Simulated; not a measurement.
# Bi3Pt: from a guess to a relaxed structure, part 2 of 2

Aim: relax a trial structure of Bi3Pt and see where it ends.

DFT PBE, scalar-relativistic, plane waves, PAW. Earlier steps stand in the parts before.

## 3. Relaxation on the finer mesh

The input, input.yaml:

```yaml
crystal:
  lattice:
    - [4.74884476, 0.0, 0.0]
    - [0.0, 4.74884476, 0.0]
    - [0.0, 0.0, 4.74884476]
  atoms:
    - { symbol: Bi, position: [0.0, 0.5, 0.5] }
    - { symbol: Bi, position: [0.5, 0.0, 0.5] }
    - { symbol: Bi, position: [0.5, 0.5, 0.0] }
    - { symbol: Pt, position: [0.0, 0.0, 0.0] }
basis:
  ecutwfc: 420
kpoints:
  mp_grid: { grid: [10, 10, 10] }
hamiltonian:
  xc: pbe
scf:
  occupations: { method: gaussian, width: 0.1 }
output:
  forces: true
  stress: true
  eigenvalues: true
  write_density: true
  write_potential: true
  elf: true
  volumetric_format: npy
relax:
  adjacent_minimum: "off"
  f_tol: 0.01
  max_steps: 80
  cell: { stress_tol: 0.05 }
```

Run with:

```console
> dft run input.yaml --threads 1 --pin off --max-ram 2048MiB --backend cpu --events-out ev --progress --plain --runs-dir out
```

The log of the run:

```text
Warning: RAYON_NUM_THREADS=1 ignored (pool sized by the plan → 1); use --threads N
Engine: dft, aarch64-unknown-linux-gnu
Pseudopotentials: kind: paw
Pseudopotential: Bi, paw, valence charge 15, recommended cutoff 420 eV (normal), Bi.paw
Pseudopotential: Pt, paw, valence charge 18, recommended cutoff 420 eV (normal), Pt.paw
Functional definition: PBE
  parameter kappa = 0.804
  parameter beta = 0.06672455060314922
  exchange = pbe_x(kappa = kappa, mu = beta*pi^2/3)
  correlation = pbe_c(beta = beta)
Crystal: 4 atoms, lattice volume = 107.094 Å³
Basis set: ecut = 420 eV, 2103 PW (Γ), exchange–correlation on 64×64×64 points (8 copies of the dense FFT grid, shifted against one another)
Bands: 38, of which v1, the nominal top of the filled ones, is band 32 counted from 1 (31 counted from 0)
Symmetry: 48 space group operations
Space group: Pm-3m (ITA 221), of the structure as read, at distance tolerance 4.7e-5 Å
k-points: 56 of 1000
Non-local potential: Bi, projectors of the file, l = 0: 2, l = 1: 2, l = 2: 2, l = 3: 2
Non-local potential: Pt, projectors of the file, l = 0: 3, l = 1: 2, l = 2: 2, l = 3: 1
PAW form: soft (Blöchl's): semilocal exchange-correlation on the pseudo side does not see the compensation charge
PAW one-centre angular grid: Bi, 590 points (default); XC on 64 Gauss nodes
PAW one-centre angular grid: Pt, 590 points (default); XC on 64 Gauss nodes
Initial density: superposition of atomic densities (neutral atoms: chi_scale 0, normalization atom), corrected by the library's trained network
Initial wavefunctions: pseudopotential atomic-orbital guess
Functional: x = pbe(κ = 0.804, μ = 0.2195149727645171), c = pbe(β = 0.06672455060314922)
SCF iter   1: F=—  HF=-49711.947204 eV  |F-HF|=—  |Δ(HF+E_count)|=         —  Δρ=1.68e-3  dr2=2.32e-3  ethr=1.77e-3  ⟨swp⟩=7.3  Hψ=8708  notcnv=0
preconditioner: auto → Kerker (q_TF=auto, 2.497 Å⁻¹)  [metal: Δε(μ)=0.043 eV  Ē_g=17.373 eV  σ=0.100 eV  W_gap=0.23  n_scr=26 (ndim 8)  ℏωp=26.6 eV  f_vac=0.000  D(μ)=1.66/eV (n_scr^D=6)]
SCF iter   2: F=—  HF=-49711.948306 eV  |F-HF|=—  |Δ(HF+E_count)|=   1.10e-3  Δρ=1.00e-3  dr2=9.47e-4  ethr=3.69e-6  ⟨swp⟩=2.6  Hψ=4372  notcnv=0
SCF iter   3: F=—  HF=-49711.948335 eV  |F-HF|=—  |Δ(HF+E_count)|=   2.92e-5  Δρ=1.96e-4  dr2=7.80e-5  ethr=1.50e-6  ⟨swp⟩=2.1  Hψ=2811  notcnv=0
SCF iter   4: F=—  HF=-49711.948303 eV  |F-HF|=—  |Δ(HF+E_count)|=   3.21e-5  Δρ=7.79e-5  dr2=9.13e-6  ethr=1.24e-7  ⟨swp⟩=2.0  Hψ=2625  notcnv=0
SCF iter   5: F=—  HF=-49711.948301 eV  |F-HF|=—  |Δ(HF+E_count)|=   1.41e-6  Δρ=2.49e-5  dr2=1.04e-6  ethr=1.45e-8  ⟨swp⟩=2.0  Hψ=3776  notcnv=0
SCF iter   6: F=—  HF=-49711.948302 eV  |F-HF|=—  |Δ(HF+E_count)|=   1.06e-7  Δρ=8.23e-6  dr2=1.37e-7  ethr=1.64e-9  ⟨swp⟩=2.0  Hψ=2736  notcnv=0
SCF iter   7: F=-49711.948302 eV  HF=-49711.948302 eV  |F-HF|=1.83e-8  |Δ(HF+E_count)|=   2.14e-8  Δρ=3.22e-6  dr2=2.12e-8  ethr=1.59e-10  ⟨swp⟩=12.2  Hψ=15140  notcnv=0
SCF 1 converged in 7 iterations: F = -49711.948302 eV  dr2 = 2.12e-8
relax step   1: F+E_penalty+E_count = -49711.94830152 eV  Δ(F+E_penalty+E_count) = +0.000e0 eV  max|allowed force component| = 7.889e-29 eV/Å  Δτ_max = 0.0000 Å  P = -0.597 GPa  Ω = 107.094 Å³  (7 SCF iters, dr2 threshold 1.00e-7 eV, accepted)
Crystal: 4 atoms, lattice volume = 105.468 Å³
Initial density: handed on by an earlier stage of this run
Initial wavefunctions: those handed on with the density
iter 1 solved again at ethr=4.24e-6 eV; its pass at ethr=3.10e-3 eV (dr2=2.67e-3 eV) is discarded
SCF iter   1: F=—  HF=-49711.949649 eV  |F-HF|=—  |Δ(HF+E_count)|=         —  Δρ=1.07e-3  dr2=2.62e-3  ethr=4.24e-6  ⟨swp⟩=2.9  Hψ=10733  notcnv=0
preconditioner: auto → Kerker (q_TF=auto, 2.504 Å⁻¹)  [metal: Δε(μ)=0.045 eV  Ē_g=17.429 eV  σ=0.100 eV  W_gap=0.24  n_scr=26 (ndim 8)  ℏωp=26.8 eV  f_vac=0.000  D(μ)=1.67/eV (n_scr^D=6)]
SCF iter   2: F=—  HF=-49711.949367 eV  |F-HF|=—  |Δ(HF+E_count)|=   2.82e-4  Δρ=4.97e-4  dr2=6.23e-4  ethr=4.15e-6  ⟨swp⟩=1.3  Hψ=2157  notcnv=0
SCF iter   3: F=—  HF=-49711.949284 eV  |F-HF|=—  |Δ(HF+E_count)|=   8.29e-5  Δρ=9.50e-5  dr2=2.66e-5  ethr=9.89e-7  ⟨swp⟩=1.6  Hψ=2213  notcnv=0
SCF iter   4: F=—  HF=-49711.949226 eV  |F-HF|=—  |Δ(HF+E_count)|=   5.82e-5  Δρ=2.02e-5  dr2=8.20e-7  ethr=4.21e-8  ⟨swp⟩=1.9  Hψ=2462  notcnv=0
iter 5 did not close the SCF: its close was put off for the readings that it lacked (scf_convergence_deferred on its scf_iter line)
SCF iter   5: F=-49711.949225 eV  HF=-49711.949225 eV  |F-HF|=2.50e-8  |Δ(HF+E_count)|=   2.29e-7  Δρ=7.22e-6  dr2=5.37e-8  ethr=1.30e-9  ⟨swp⟩=3.0  Hψ=4018  notcnv=0
SCF iter   6: F=-49711.949225 eV  HF=-49711.949225 eV  |F-HF|=3.64e-10  |Δ(HF+E_count)|=   2.36e-9  Δρ=1.69e-6  dr2=4.30e-9  ethr=8.53e-11  ⟨swp⟩=6.6  Hψ=13402  notcnv=0
SCF 2 converged in 6 iterations: F = -49711.949225 eV  dr2 = 4.30e-9
relax step   2: F+E_penalty+E_count = -49711.94922529 eV  Δ(F+E_penalty+E_count) = -9.238e-4 eV  max|allowed force component| = 4.168e-29 eV/Å  Δτ_max = 0.0000 Å  P = +0.514 GPa  Ω = 105.468 Å³  energy of the carried Pulay correction = +4.166e-4 eV  (6 SCF iters, dr2 threshold 4.00e-7 eV, accepted)
Crystal: 4 atoms, lattice volume = 106.214 Å³
iter 1 solved again at ethr=8.46e-7 eV; its pass at ethr=3.10e-3 eV (dr2=5.33e-4 eV) is discarded
SCF iter   1: F=—  HF=-49711.950292 eV  |F-HF|=—  |Δ(HF+E_count)|=         —  Δρ=4.94e-4  dr2=5.64e-4  ethr=8.46e-7  ⟨swp⟩=2.9  Hψ=10124  notcnv=0
preconditioner: auto → Kerker (q_TF=auto, 2.501 Å⁻¹)  [metal: Δε(μ)=0.047 eV  Ē_g=17.399 eV  σ=0.100 eV  W_gap=0.26  n_scr=26 (ndim 8)  ℏωp=26.7 eV  f_vac=0.000  D(μ)=1.70/eV (n_scr^D=6)]
SCF iter   2: F=—  HF=-49711.950230 eV  |F-HF|=—  |Δ(HF+E_count)|=   6.22e-5  Δρ=2.32e-4  dr2=1.36e-4  ethr=8.46e-7  ⟨swp⟩=1.1  Hψ=2142  notcnv=0
SCF iter   3: F=—  HF=-49711.950202 eV  |F-HF|=—  |Δ(HF+E_count)|=   2.78e-5  Δρ=4.18e-5  dr2=4.85e-6  ethr=2.16e-7  ⟨swp⟩=1.8  Hψ=2243  notcnv=0
iter 4 did not close the SCF: its close was put off for the readings that it lacked (scf_convergence_deferred on its scf_iter line)
SCF iter   4: F=-49711.950201 eV  HF=-49711.950201 eV  |F-HF|=9.55e-8  |Δ(HF+E_count)|=   6.70e-7  Δρ=8.54e-6  dr2=1.57e-7  ethr=7.70e-9  ⟨swp⟩=2.0  Hψ=2430  notcnv=0
iter 5 did not close the SCF: its close was put off for the readings that it lacked (scf_convergence_deferred on its scf_iter line)
SCF iter   5: F=-49711.950201 eV  HF=-49711.950201 eV  |F-HF|=5.17e-9  |Δ(HF+E_count)|=   4.27e-8  Δρ=2.93e-6  dr2=1.07e-8  ethr=2.50e-10  ⟨swp⟩=2.7  Hψ=3585  notcnv=0
SCF iter   6: F=-49711.950201 eV  HF=-49711.950201 eV  |F-HF|=1.02e-10  |Δ(HF+E_count)|=   1.00e-9  Δρ=7.95e-7  dr2=9.97e-10  ethr=1.70e-11  ⟨swp⟩=6.0  Hψ=12718  notcnv=0
SCF 3 converged in 6 iterations: F = -49711.950201 eV  dr2 = 9.97e-10
relax step   3: F+E_penalty+E_count = -49711.95020128 eV  Δ(F+E_penalty+E_count) = -9.760e-4 eV  max|allowed force component| = 7.494e-29 eV/Å  Δτ_max = 0.0000 Å  P = -0.008 GPa  Ω = 106.214 Å³  energy of the carried Pulay correction = +2.248e-4 eV  (6 SCF iters, dr2 threshold 4.00e-7 eV, accepted)
Initial wavefunctions: pseudopotential atomic-orbital guess (no wavefunctions were taken with the density)
iter 1 solved again at ethr=5.01e-8 eV; its pass at ethr=3.10e-3 eV (dr2=3.16e-5 eV) is discarded
SCF iter   1: F=—  HF=-49711.950001 eV  |F-HF|=—  |Δ(HF+E_count)|=         —  Δρ=1.46e-5  dr2=4.20e-8  ethr=5.01e-8  ⟨swp⟩=4.0  Hψ=15168  notcnv=0
preconditioner: auto → Kerker (q_TF=auto, 2.501 Å⁻¹)  [metal: Δε(μ)=0.049 eV  Ē_g=17.399 eV  σ=0.100 eV  W_gap=0.27  n_scr=26 (ndim 8)  ℏωp=26.7 eV  f_vac=0.000  D(μ)=1.69/eV (n_scr^D=6)]
SCF iter   2: F=—  HF=-49711.949964 eV  |F-HF|=—  |Δ(HF+E_count)|=   3.73e-5  Δρ=7.94e-6  dr2=1.18e-8  ethr=6.67e-11  ⟨swp⟩=2.7  Hψ=4135  notcnv=0
SCF iter   3: F=—  HF=-49711.949964 eV  |F-HF|=—  |Δ(HF+E_count)|=   7.58e-9  Δρ=5.98e-7  dr2=2.33e-10  ethr=1.87e-11  ⟨swp⟩=2.0  Hψ=3895  notcnv=0
iter 4 did not close the SCF: its close was put off for the readings that it lacked (scf_convergence_deferred on its scf_iter line)
SCF iter   4: F=-49711.949964 eV  HF=-49711.949964 eV  |F-HF|=7.28e-12  |Δ(HF+E_count)|=  2.76e-10  Δρ=1.58e-7  dr2=3.84e-11  ethr=1.00e-12  ⟨swp⟩=1.0  Hψ=2128  notcnv=0
iter 5 did not close the SCF: its close was put off for the readings that it lacked (scf_convergence_deferred on its scf_iter line)
SCF iter   5: F=-49711.949964 eV  HF=-49711.949964 eV  |F-HF|=1.46e-11  |Δ(HF+E_count)|=    0.00e0  Δρ=5.32e-8  dr2=5.73e-12  ethr=1.00e-12  ⟨swp⟩=1.0  Hψ=2128  notcnv=0
iter 6 did not close the SCF: its close was put off for the readings that it lacked (scf_convergence_deferred on its scf_iter line)
SCF iter   6: F=-49711.949964 eV  HF=-49711.949964 eV  |F-HF|=0.00e0  |Δ(HF+E_count)|=  7.28e-12  Δρ=1.12e-8  dr2=1.52e-13  ethr=1.00e-12  ⟨swp⟩=1.0  Hψ=2128  notcnv=0
iter 7 did not close the SCF: its close was put off for the readings that it lacked (scf_convergence_deferred on its scf_iter line)
SCF iter   7: F=-49711.949964 eV  HF=-49711.949964 eV  |F-HF|=1.46e-11  |Δ(HF+E_count)|=  7.28e-12  Δρ=2.85e-9  dr2=1.71e-14  ethr=1.00e-12  ⟨swp⟩=1.0  Hψ=2128  notcnv=0
SCF iter   8: F=-49711.949964 eV  HF=-49711.949964 eV  |F-HF|=1.46e-11  |Δ(HF+E_count)|=  7.28e-12  Δρ=8.22e-10  dr2=1.55e-15  ethr=1.00e-12  ⟨swp⟩=3.1  Hψ=6874  notcnv=0
SCF 4 converged in 8 iterations: F = -49711.949964 eV  dr2 = 1.55e-15
relax step   4: F+E_penalty+E_count = -49711.94996415 eV  Δ(F+E_penalty+E_count) = +2.371e-4 eV  max|allowed force component| = 1.073e-28 eV/Å  Δτ_max = 0.0000 Å  P = -0.007 GPa  Ω = 106.214 Å³  stress off target by 6.99e-3 GPa  SCF on the basis re-selected at this cell (its energy is not comparable with the rows above)  (8 SCF iters)
basis re-selected at this cell: Δ(F+E_penalty+E_count) = +2.371e-4 eV, ΔP = +0.001 GPa vs the last step (what re-selecting the basis moved, of the pressure what is left beyond the Pulay correction that the steps carried, after the strain that the cell walked since its last selection, with what the two solves' SCF thresholds leave and, on support functions, any second-order correction that the steps lacked; it is no measure of the basis error at this ecutwfc). This SCF's stress stands 6.99e-3 GPa from its target on what of the cell is left free (relax.cell.stress_tol is 5.00e-2 GPa) and its largest allowed force component is 1.07e-28 eV/Å (relax.f_tol is 1.00e-2 eV/Å): within both
SCF converged after 8 iterations
Free energy (F): -49711.949964 eV
Harris-Foulkes:  -49711.949964 eV  (|F-HF|=1.46e-11)
Internal energy: -49711.941496 eV  (E = F + TS)
E sigma→0 (E₀):  -49711.945730 eV
Entropy (-TS):   -0.008468 eV (-2.117 meV/atom)
Fermi energy:    13.745826 eV
--- Per-component energies (eV) ---
  E_band       = -451.953126
  E_kinetic    = 1544.152788
  E_local      = -6083.883823  (includes V_loc(G=0)·N_el)
  E_nonlocal   = 1882.834919
  E_hartree    = 2044.129634
  E_xc         = -716.569939
  E_vxc        = -736.419971  (∫ρ·V_xc dr)
  E_paw        = -41443.137061  (= ΣΔE_a)
  E_vpaw       = -1146.895213  (= ΣTr[D̂ρ^β])
  E_aug_tail   = -0.001092  (compensation charges beyond the density's cutoff)
  E_ewald      = -6939.466921
  E_smearing   = -0.008468  (= −TS)
  E_closure    = 0.000000  (closes the sum)
  Σ components = -49711.949964   (vs F -49711.949964, Δ=0.00e0)
--- Forces (eV/Å), atoms counted from 1 ---
  atom   1  Bi     0.00000000     0.00000000     0.00000000
  atom   2  Bi     0.00000000     0.00000000     0.00000000
  atom   3  Bi     0.00000000     0.00000000     0.00000000
  atom   4  Pt     0.00000000    -0.00000000    -0.00000000
  max |Σ_I F_I| component: 3.79e-28 eV/Å
--- Stress (GPa, compression-positive) ---
       -0.006992      -0.000000      -0.000000
       -0.000000      -0.006992       0.000000
       -0.000000       0.000000      -0.006992
  P = ⅓ Tr σ = -0.0070 GPa (-0.070 kbar)
--- Band table (eV; the first three rows and the last of 56) ---
  k-point 0: bands = ["-83.8095", "-38.0523", "-38.0523", "-38.0523", "-9.6092", "-9.6092", "-9.6092", "-9.5624", "-9.5007", "-9.5007", "-9.4001", "-9.4001", "-9.4001", "-9.3479", "-9.3479", "-9.3090", "-9.2627", "-9.2627", "-9.2627", "-0.0781", "4.3380", "4.3380", "9.5188", "9.5188", "9.5188", "11.4989", "11.4989", "11.4989", "11.6244", "11.6244", "12.3579", "14.6554", "14.6554", "14.6554", "16.5721", "16.5721", "16.5721", "19.5777"]
  k-point 1: bands = ["-83.8095", "-38.0523", "-38.0523", "-38.0523", "-9.6082", "-9.6014", "-9.6014", "-9.5575", "-9.5001", "-9.4964", "-9.4011", "-9.4002", "-9.4002", "-9.3521", "-9.3478", "-9.3128", "-9.2714", "-9.2714", "-9.2627", "-0.0166", "4.1408", "4.3547", "9.5515", "9.5515", "9.6051", "11.4847", "11.4996", "11.5048", "11.5048", "11.6469", "12.6111", "14.6436", "14.6436", "14.7111", "16.1245", "16.4164", "16.4164", "19.9805"]
  k-point 2: bands = ["-83.8095", "-38.0523", "-38.0523", "-38.0523", "-9.6055", "-9.5786", "-9.5786", "-9.5435", "-9.4985", "-9.4840", "-9.4038", "-9.4006", "-9.4006", "-9.3641", "-9.3475", "-9.3240", "-9.2964", "-9.2964", "-9.2627", "0.1650", "3.6409", "4.3994", "9.6337", "9.6337", "9.8252", "11.1532", "11.5015", "11.5539", "11.5539", "11.6881", "13.2746", "14.4435", "14.4435", "14.8266", "15.3545", "16.2741", "16.2741", "20.2495"]
  k-point 55: bands = ["-83.8095", "-38.0524", "-38.0524", "-38.0524", "-9.5261", "-9.5261", "-9.5261", "-9.5220", "-9.5220", "-9.5220", "-9.4956", "-9.3727", "-9.3727", "-9.3703", "-9.3703", "-9.3703", "-9.2954", "-9.2954", "-9.2954", "2.8296", "2.8296", "2.8296", "7.5818", "9.0706", "9.0706", "9.0706", "11.5110", "11.7480", "11.7480", "11.9114", "11.9114", "11.9114", "17.9654", "17.9654", "18.4100", "18.4100", "18.4100", "22.6674"]
--- Relaxed structure (3 steps of the walk, 3 accepted, 1 SCFs on fresh bases) ---
  F+E_penalty+E_count = -49711.94996415 eV   max|allowed force component| = 1.073e-28 eV/Å   (the final SCF, on the basis selected at the relaxed cell)
  cell:  # Å, volume = 106.2137 Å³
    - [4.735802475794065, -3.1973446342366216e-34, 3.2098832406453924e-35]
    - [-3.8393212823657005e-34, 4.735802475794065, -3.2098832406453924e-35]
    - [3.2098832406453924e-35, -3.2098832406453924e-35, 4.735802475794065]
  atoms:
    - { symbol: Bi, position: [3.326839447101721e-36, 0.49999999999999994, 0.49999999999999994] }
    - { symbol: Bi, position: [0.49999999999999994, -5.280697537321827e-38, 0.49999999999999994] }
    - { symbol: Bi, position: [0.49999999999999994, 0.49999999999999994, -2.113217229031122e-47] }
    - { symbol: Pt, position: [3.326839446708276e-36, 6.864906795603075e-37, -1.689823211119475e-36] }
```

It took 52 s on 1 thread of Arm Neoverse V2, shared host; peak memory 0.47 GiB.

The steps of the relaxation:

```
step  energy from step 1 (eV/cell)  largest force component (eV/Å)  pressure (GPa)  volume (Å³)
   1                        0.0000                          0.0000           -0.60       107.09
   2                       -0.0009                          0.0000            0.51       105.47
   3                       -0.0019                          0.0000           -0.01       106.21
   4                       -0.0017                          0.0000           -0.01       106.21
```

Step 1 is the start. Step 4 repeats the geometry before it on a plane-wave basis chosen anew for that cell, so its energy need not be comparable with the rows above.

|  | before | after | change |
| --- | --- | --- | --- |
| a (Å) | 4.749 | 4.736 | -0.3 % |
| b (Å) | 4.749 | 4.736 | -0.3 % |
| c (Å) | 4.749 | 4.736 | -0.3 % |
| volume (Å³/atom) | 26.77 | 26.55 | -0.8 % |
| shortest distance (Å) | 3.358 | 3.349 | -0.3 % |
| space group (0.01 Å) | Pm-3m | Pm-3m | same |

Forces and stress were held to the start's 48 operations: a distortion of lower symmetry was not tested.

Density in a lattice plane of the grid's cell (edges 4.74 and 4.74 Å, at 0.000 of the third edge), which holds Bi and Pt.

Ten even steps from '0' (0.06 e/Å³) to '9' (11.98 e/Å³):
```
886310000000000000001368
654200000000000000000245
221000000000000000000012
000000000000000000000000
000000000000000000000000
000000000000000000000000
000000000011211000000000
000000000123432100000000
000000001245554210000000
000000001346664310000000
000000001245554210000000
000000000123432100000000
000000000011211000000000
000000000000000000000000
000000000000000000000000
000000000000000000000000
221000000000000000000012
654200000000000000000245
886310000000000000001368
997410000000000000001479
```
Columns run along the first of these edges and rows up along the second, over one cell in 24 and 20 even steps from the bottom left corner. Atoms in the plane (fractional): Bi at (0.50, 0.50), Pt at (0.00, 1.00).

ELF in the same plane.

Values, 12 rows by 12 columns:
```
0.67 0.64 0.44 0.29 0.22 0.13 0.10 0.13 0.22 0.29 0.44 0.64
0.51 0.44 0.31 0.27 0.21 0.20 0.21 0.20 0.21 0.27 0.31 0.44
0.30 0.29 0.27 0.24 0.29 0.35 0.37 0.35 0.29 0.24 0.27 0.29
0.23 0.22 0.21 0.29 0.38 0.45 0.44 0.45 0.38 0.29 0.21 0.22
0.12 0.13 0.20 0.35 0.45 0.24 0.10 0.24 0.45 0.35 0.20 0.13
0.08 0.10 0.21 0.37 0.44 0.10 0.51 0.10 0.44 0.37 0.21 0.10
0.12 0.13 0.20 0.35 0.45 0.24 0.10 0.24 0.45 0.35 0.20 0.13
0.23 0.22 0.21 0.29 0.38 0.45 0.44 0.45 0.38 0.29 0.21 0.22
0.30 0.29 0.27 0.24 0.29 0.35 0.37 0.35 0.29 0.24 0.27 0.29
0.51 0.44 0.31 0.27 0.21 0.20 0.21 0.20 0.21 0.27 0.31 0.44
0.67 0.64 0.44 0.29 0.22 0.13 0.10 0.13 0.22 0.29 0.44 0.64
0.67 0.67 0.51 0.30 0.23 0.12 0.08 0.12 0.23 0.30 0.51 0.67
```
Columns run along the first of these edges and rows up along the second, over one cell in 12 and 12 even steps from the bottom left corner. Atoms in the plane (fractional): Bi at (0.50, 0.50), Pt at (0.00, 1.00).

Both are smooth fields of the valence electrons: close to the nuclei they are not physical.

## 4. Results

The summary covers parts 1 to 2. Changes of volume or cell count from the first structure of part 1.

```
                              quantity                                                                      value
symmetry at the end (tolerance 0.05 Å)                                                space group Pm-3m (No. 221)
                     conventional cell  a = 4.736 Å, b = 4.736 Å, c = 4.736 Å, α = 90.00°, β = 90.00°, γ = 90.00°
                                volume                                                              26.55 Å³/atom
              energy over the elements                                                              +0.18 eV/atom
                       gap on the mesh                                                               none (metal)
```

In words: The space group Pm-3m (No. 221) is kept, and the volume per atom shrinks by 0.8 % from the first guess. With a positive formation energy it can't be a ground state. No finished test with a distortion of lower symmetry is shown, so the end may be a saddle point. The runs treat Bi, Pt without spin-orbit coupling.
